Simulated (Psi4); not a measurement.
# CH5FOSn (SMILES [CH3][SnH]([OH])[F]) at MP2/def2-SVP (density fitting, core potential, density fitting for correlation, sweep point 2)

Aim: the energy change on altering one bond length of CH5FOSn at MP2/def2-SVP (density fitting, core potential, density fitting for correlation, sweep point 2), from 2 runs. 

The calculation is run with Psi4 1.11.

### Step 1. The molecule

The species is CH5FOSn (9 atoms), meant as a singlet with charge 0. As SMILES, `[CH3][SnH]([OH])[F]`. The coordinates come from a PBE0-D4/def2-TZVP relaxation. This is one conformer, not always the lowest.

Bond lengths: C1–Sn2 2.120 Å, Sn2–O3 1.954 Å, Sn2–F4 1.928 Å, C1–H5 1.090 Å, C1–H6 1.090 Å, C1–H7 1.090 Å, Sn2–H8 1.697 Å, O3–H9 0.960 Å. Some angles: C1–Sn2–O3 112.2°, C1–Sn2–F4 104.4°, O3–Sn2–F4 104.6°, C1–Sn2–H8 121.5°, O3–Sn2–H8 105.6°, F4–Sn2–H8 107.3°, Sn2–C1–H5 109.8°, Sn2–C1–H6 110.0°, Sn2–C1–H7 108.7°, Sn2–O3–H9 113.8°.

### Step 2. A single-point energy at MP2/def2-SVP (density fitting, core potential, density fitting for correlation, sweep point 2)

Contents of calc.in:

```
memory 1600 mb

molecule geom {
  C     -0.348000     1.320900    -0.172600
  Sn    -0.271200    -0.757400     0.237600
  O      1.527400    -1.346400     0.725000
  F     -0.613200    -1.596000    -1.464600
  H     -1.361700     1.603400    -0.455800
  H     -0.043600     1.885400     0.708500
  H      0.329800     1.539100    -0.997600
  H     -1.308700    -1.477000     1.371800
  H      2.177700    -1.218400     0.030600
  symmetry c1
}

set puream true
set scf_type df
set num_frozen_docc 7

result, w = energy("mp2/def2-SVP", return_wfn=True)
```

Command:

```
$ psi4 -i calc.in -o calc.out -n 1
```

calc.out:

```text
[...]
    !!!  WARNING: ECP capability is in beta. Please check occupations closely.  !!!
[...]
  Running in c1 symmetry.
[...]
  Nuclear repulsion =  217.047786034856898
[...]
  Multiplicity = 1
[...]
  Nalpha       = 25
  Nbeta        = 25
[...]
    Number of basis functions: 93
[...]
   @DF-RHF iter   1:  -428.08775026708349   -2.43528e+00   7.19482e-03 DIIS/ADIIS
[...]
   @DF-RHF iter  12:  -428.28513071112371   -6.70752e-12   4.73413e-09 DIIS
[...]
    Orbital Energies [Eh]
    ---------------------
    Doubly Occupied:
       1A    -26.215351     2A    -20.538212     3A    -11.253622
       4A     -5.897188     5A     -4.089363     6A     -4.087872
       7A     -4.085811     8A     -1.486792     9A     -1.378209
      10A     -1.356771    11A     -1.353919    12A     -1.351940
      13A     -1.343079    14A     -1.254695    15A     -0.950922
      16A     -0.699653    17A     -0.629404    18A     -0.597314
      19A     -0.590646    20A     -0.582688    21A     -0.580874
      22A     -0.539072    23A     -0.495895    24A     -0.490632
      25A     -0.434879
[...]
  @DF-RHF Final Energy:  -428.28513071112371
   => Energetics <=
    Nuclear Repulsion Energy =            217.0477860348568981
    One-Electron Energy =               -1106.0962277146738870
    Two-Electron Energy =                 460.7633109686932471
    Total Energy =                       -428.2851307111237134
[...]
 Multipole Moments:
 ------------------------------------------------------------------------------------
     Multipole            Electronic (a.u.)      Nuclear  (a.u.)        Total (a.u.)
 ------------------------------------------------------------------------------------
 L = 1.  Multiply by 2.5417464519 to convert [e a0] to [Debye]
 Dipole X            :        -10.4458429           10.3066047           -0.1392382
 Dipole Y            :         -7.5923772            8.7997235            1.2073462
 Dipole Z            :         11.1151023          -10.7487494            0.3663529
 Magnitude           :                                                    1.2693646
[...]
```

Wall time 7.2 s (1 thread of Intel Xeon at 2.50GHz (Skylake/Cascade Lake), shared host); peak memory 0.23 GiB.

### Step 3. The distorted shape at the same level

Contents of input.dat:

```
memory 1600 mb

molecule system {
  C     -0.890223     1.146346     0.487379
  Sn    -0.813423    -0.931954     0.897579
  O      0.985177    -1.520954     1.384979
  F     -1.155423    -1.770554    -0.804621
  H     -1.903923     1.428846     0.204179
  H     -0.585823     1.710846     1.368479
  H      0.329800     1.539100    -0.997600
  H     -1.850923    -1.651554     2.031779
  H      1.635477    -1.392954     0.690579
  symmetry c1
}

set basis def2-SVP
set puream true
set scf_type df
set num_frozen_docc 7

energy('mp2')
```

Command:

```
$ psi4 -n 1 input.dat output.dat
```

output.dat:

```text
[...]
    !!!  WARNING: ECP capability is in beta. Please check occupations closely.  !!!
[...]
  Running in c1 symmetry.
[...]
  Nuclear repulsion =  214.468471163906969
[...]
  Multiplicity = 1
[...]
  Nalpha       = 25
  Nbeta        = 25
[...]
    Number of basis functions: 93
[...]
   @DF-RHF iter   1:  -427.90701644361940   -2.61588e+00   7.39783e-03 ADIIS/DIIS
[...]
   @DF-RHF iter  13:  -428.14023664996904   -3.58114e-12   3.28165e-09 DIIS
[...]
    Orbital Energies [Eh]
    ---------------------
    Doubly Occupied:
       1A    -26.217640     2A    -20.540939     3A    -11.318579
       4A     -5.905742     5A     -4.097885     6A     -4.096528
       7A     -4.094479     8A     -1.489500     9A     -1.385583
      10A     -1.365648    11A     -1.362475    12A     -1.360299
      13A     -1.350562    14A     -1.257872    15A     -0.928571
      16A     -0.703100    17A     -0.633059    18A     -0.605662
      19A     -0.593851    20A     -0.589487    21A     -0.545388
      22A     -0.504839    23A     -0.494943    24A     -0.466917
      25A     -0.399442
[...]
  @DF-RHF Final Energy:  -428.14023664996904
   => Energetics <=
    Nuclear Repulsion Energy =            214.4684711639069690
    One-Electron Energy =               -1100.5994339683388716
    Two-Electron Energy =                 457.9907261544628341
    Total Energy =                       -428.1402366499690402
[...]
 Multipole Moments:
 ------------------------------------------------------------------------------------
     Multipole            Electronic (a.u.)      Nuclear  (a.u.)        Total (a.u.)
 ------------------------------------------------------------------------------------
 L = 1.  Multiply by 2.5417464519 to convert [e a0] to [Debye]
 Dipole X            :        -11.4002031           11.0309485           -0.3692546
 Dipole Y            :         -7.9899935            9.0329063            1.0429128
 Dipole Z            :         12.2974068          -11.6304009            0.6670059
 Magnitude           :                                                    1.2918642
[...]
```

Wall time 7.2 s (1 thread of Intel Xeon at 2.50GHz (Skylake/Cascade Lake), shared host); peak memory 0.23 GiB.

### Step 4. Outcome

At MP2/def2-SVP (density fitting, core potential, density fitting for correlation, sweep point 2), 7 core orbitals frozen:

| quantity | value |
| --- | --- |
| first shape: total energy | -428.92307 Eh |
| first shape: HOMO energy (Hartree–Fock orbitals) | -11.83 eV |
| first shape: LUMO energy (Hartree–Fock orbitals) | 3.35 eV |
| first shape: HOMO–LUMO gap (Hartree–Fock orbitals) | 15.18 eV |
| first shape: correlation energy (7 core orbitals frozen) | -637.9 mEh |
| distorted shape: total energy | -428.78944 Eh |
| distorted shape: HOMO energy (Hartree–Fock orbitals) | -10.87 eV |
| distorted shape: LUMO energy (Hartree–Fock orbitals) | 0.94 eV |
| distorted shape: HOMO–LUMO gap (Hartree–Fock orbitals) | 11.81 eV |
| distorted shape: correlation energy (7 core orbitals frozen) | -649.2 mEh |
| energy change with the C1–H7 bond stretched from 1.090 to 1.962 Å | 3.636 eV |

With the C1–H7 bond stretched from 1.090 to 1.962 Å the energy rises by 3.64 eV (84 kcal/mol). The first shape isn't relaxed at this level, so the change isn't measured from a minimum. A restricted reference can't describe the breaking bond well at this length.
